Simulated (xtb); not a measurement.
**ZnSiH4O2 (SMILES [OH][Zn][O][SiH3]): GFN2-xTB**

Wanted: a geometry optimisation of ZnSiH4O2. 

Program for the calculation: xtb 6.7.1.

9 further runs of the same task are left out: 9 set aside as unsound or not needed.

## (1) The molecule

The species is ZnSiH4O2 (8 atoms), meant as a singlet with charge 0. As SMILES, `[OH][Zn][O][SiH3]`. The shape comes from GFN2-xTB, which is rough for such elements, and wasn't checked as a minimum. The run starts from this shape.

Bond lengths: O1–Zn2 1.698 Å, Zn2–O3 1.706 Å, O3–Si4 1.612 Å, O1–H5 0.954 Å, Si4–H6 1.463 Å, Si4–H7 1.468 Å, Si4–H8 1.468 Å. Angles: O1–Zn2–O3 151.5°, Zn2–O3–Si4 156.4°, Zn2–O1–H5 124.4°, O3–Si4–H6 102.9°, O3–Si4–H7 108.9°, O3–Si4–H8 109.4°, H6–Si4–H7 112.9°, H6–Si4–H8 112.7°, H7–Si4–H8 109.7°.

## (2) A geometry optimisation at GFN2-xTB

mol.xyz

```xyz
8

O      1.09740000     2.36633000    -1.75827000
Zn     0.50347000     0.94768000    -1.03979000
O      0.01117000     0.05079000     0.32537000
Si    -0.60121000    -1.20933000     1.12322000
H      1.27765000     2.46394000    -2.69041000
H     -0.37944000    -0.84927000     2.52348000
H     -2.02347000    -1.34061000     0.78529000
H      0.11443000    -2.42951000     0.73111000
```

The run is started by

```sh
xtb -o vtight --uhf 0 -- mol.xyz | tee run.log
```

Output:

```text
* xtb version 6.7.1
[...]
          :  # basis functions                  26          :
[...]
          :  # electrons                        22          :
[...]
          :  Hamiltonian                  GFN2-xTB          :
[...]
          :  net charge                          0          :
          :  unpaired electrons                  0          :
[...]
   *** convergence criteria satisfied after 13 iterations ***
[...]
   *** GEOMETRY OPTIMIZATION CONVERGED AFTER 22 ITERATIONS ***
[...]
   *** convergence criteria satisfied after 3 iterations ***
[...]
         ::                     SUMMARY                     ::
         :::::::::::::::::::::::::::::::::::::::::::::::::::::
         :: total energy             -12.502745295106 Eh    ::
         :: gradient norm              0.000122994841 Eh/a0 ::
         :: HOMO-LUMO gap              2.986791514440 eV    ::
         ::.................................................::
         :: SCC energy               -12.571067700920 Eh    ::
         :: -> isotropic ES            0.130152624134 Eh    ::
         :: -> anisotropic ES          0.000605529599 Eh    ::
         :: -> anisotropic XC         -0.002430061900 Eh    ::
         :: -> dispersion             -0.003886998121 Eh    ::
         :: repulsion energy           0.068322405814 Eh    ::
         :: add. restraining           0.000000000000 Eh    ::
         :: total charge              -0.000000000000 e     ::
         :::::::::::::::::::::::::::::::::::::::::::::::::::::
[...]
        11        2.0000           -0.4096688             -11.1477 (HOMO)
        12                         -0.2999063              -8.1609 (LUMO)
[...]
     #   Z          covCN         q      C6AA      α(0)
     1   8 O        1.544    -0.496    22.881     6.453
     2  30 Zn       1.538     0.372   120.609    21.453
     3   8 O        1.508    -0.460    22.178     6.351
     4  14 Si       3.582     0.503    98.307    19.061
     5   1 H        0.808     0.327     0.644     1.261
     6   1 H        0.919    -0.069     4.600     3.354
     7   1 H        0.917    -0.088     5.151     3.550
     8   1 H        0.917    -0.089     5.204     3.568
[...]
     #   Z sym  total        # sym  WBO       # sym  WBO       # sym  WBO
 ---------------------------------------------------------------------------
     1   8 O    2.116 --     2 Zn   1.019     5 H    0.875     3 O    0.187
     2  30 Zn   1.982 --     1 O    1.019     3 O    0.895
     3   8 O    2.293 --     4 Si   1.114     2 Zn   0.895     1 O    0.187
     4  14 Si   3.855 --     3 O    1.114     8 H    0.890     7 H    0.890
                             6 H    0.879
     5   1 H    0.892 --     1 O    0.875
     6   1 H    0.987 --     4 Si   0.879
     7   1 H    0.992 --     4 Si   0.890
     8   1 H    0.992 --     4 Si   0.890
 ---------------------------------------------------------------------------
[...]
molecular dipole:
                 x           y           z       tot (Debye)
 q only:       -0.095      -0.473      -0.542
   full:        0.012      -0.390      -1.037       2.816
molecular quadrupole (traceless):
[...]
          | TOTAL ENERGY              -12.502745295106 Eh   |
          | GRADIENT NORM               0.000122994841 Eh/α |
          | HOMO-LUMO GAP               2.986791514440 eV   |
           -------------------------------------------------
[...]
```

Standard error:

```text
normal termination of xtb
```

It also wrote xtbopt.xyz:

```text
8
 energy: -12.502745295106 gnorm: 0.000122994841 xtb: 6.7.1
O            1.09792214172301        2.36534725011303       -1.75808285385223
Zn           0.50380126928500        0.94837897432588       -1.04089152103645
O            0.00204326601287        0.05101496013560        0.32035159419440
Si          -0.60165412466588       -1.21026614475196        1.12388726308793
H            1.27828089213414        2.46897045050732       -2.68964032103914
H           -0.41985796699708       -0.82623069909125        2.52341390897559
H           -2.01224524720347       -1.37861110639652        0.75498237071613
H            0.15170976971140       -2.41858368484211        0.76597955895378
```

Wall time 0.1 s (1 thread of Intel Xeon at 2.70GHz, shared host).

The path in brief:

| step | energy from the first frame kept (eV) |
| --- | --- |
| 0 | 0.0000 |
| 1 | 0.0000 |
| 2 | -0.0001 |
| 3 | -0.0001 |
| 4 | -0.0001 |
| 5 | -0.0001 |
| 6 | -0.0001 |
| 7 | -0.0001 |
| 8 | -0.0001 |
| 9 | -0.0001 |
| 10 | -0.0001 |
| 11 | -0.0001 |
| 12 | -0.0001 |
| 13 | -0.0001 |
| 14 | -0.0001 |
| 15 | -0.0002 |
| 16 | -0.0002 |
| 17 | -0.0002 |
| 18 | -0.0002 |
| 19 | -0.0002 |
| 20 | -0.0002 |
| 21 | -0.0002 |

After the run. Bond lengths: O1–Zn2 1.696 Å, Zn2–O3 1.706 Å, O3–Si4 1.613 Å, O1–H5 0.954 Å, Si4–H6 1.463 Å, Si4–H7 1.468 Å, Si4–H8 1.468 Å. Angles: O1–Zn2–O3 151.7°, Zn2–O3–Si4 156.8°, Zn2–O1–H5 124.7°, O3–Si4–H6 103.0°, O3–Si4–H7 108.9°, O3–Si4–H8 109.3°, H6–Si4–H7 113.0°, H6–Si4–H8 112.7°, H7–Si4–H8 109.7°.

## (3) Outcome

Level: GFN2-xTB.

```
                      quantity          value
       total energy at the end   -12.50275 Eh
                 dipole moment         2.82 D
                   HOMO energy      -11.15 eV
                   LUMO energy       -8.16 eV
                 HOMO–LUMO gap        2.99 eV
             dispersion energy  -10.21 kJ/mol
mean polarisability (D4 model)     65.1 bohr³
```

In words: At the final geometry: Bond lengths: O1–Zn2 1.696 Å, Zn2–O3 1.706 Å, O3–Si4 1.613 Å, O1–H5 0.954 Å, Si4–H6 1.463 Å, Si4–H7 1.468 Å, Si4–H8 1.468 Å. Angles: O1–Zn2–O3 151.7°, Zn2–O3–Si4 156.8°, Zn2–O1–H5 124.7°, O3–Si4–H6 103.0°, O3–Si4–H7 108.9°, O3–Si4–H8 109.3°, H6–Si4–H7 113.0°, H6–Si4–H8 112.7°, H7–Si4–H8 109.7°. The optimisation took 22 steps and changed the energy by -0.000 eV.
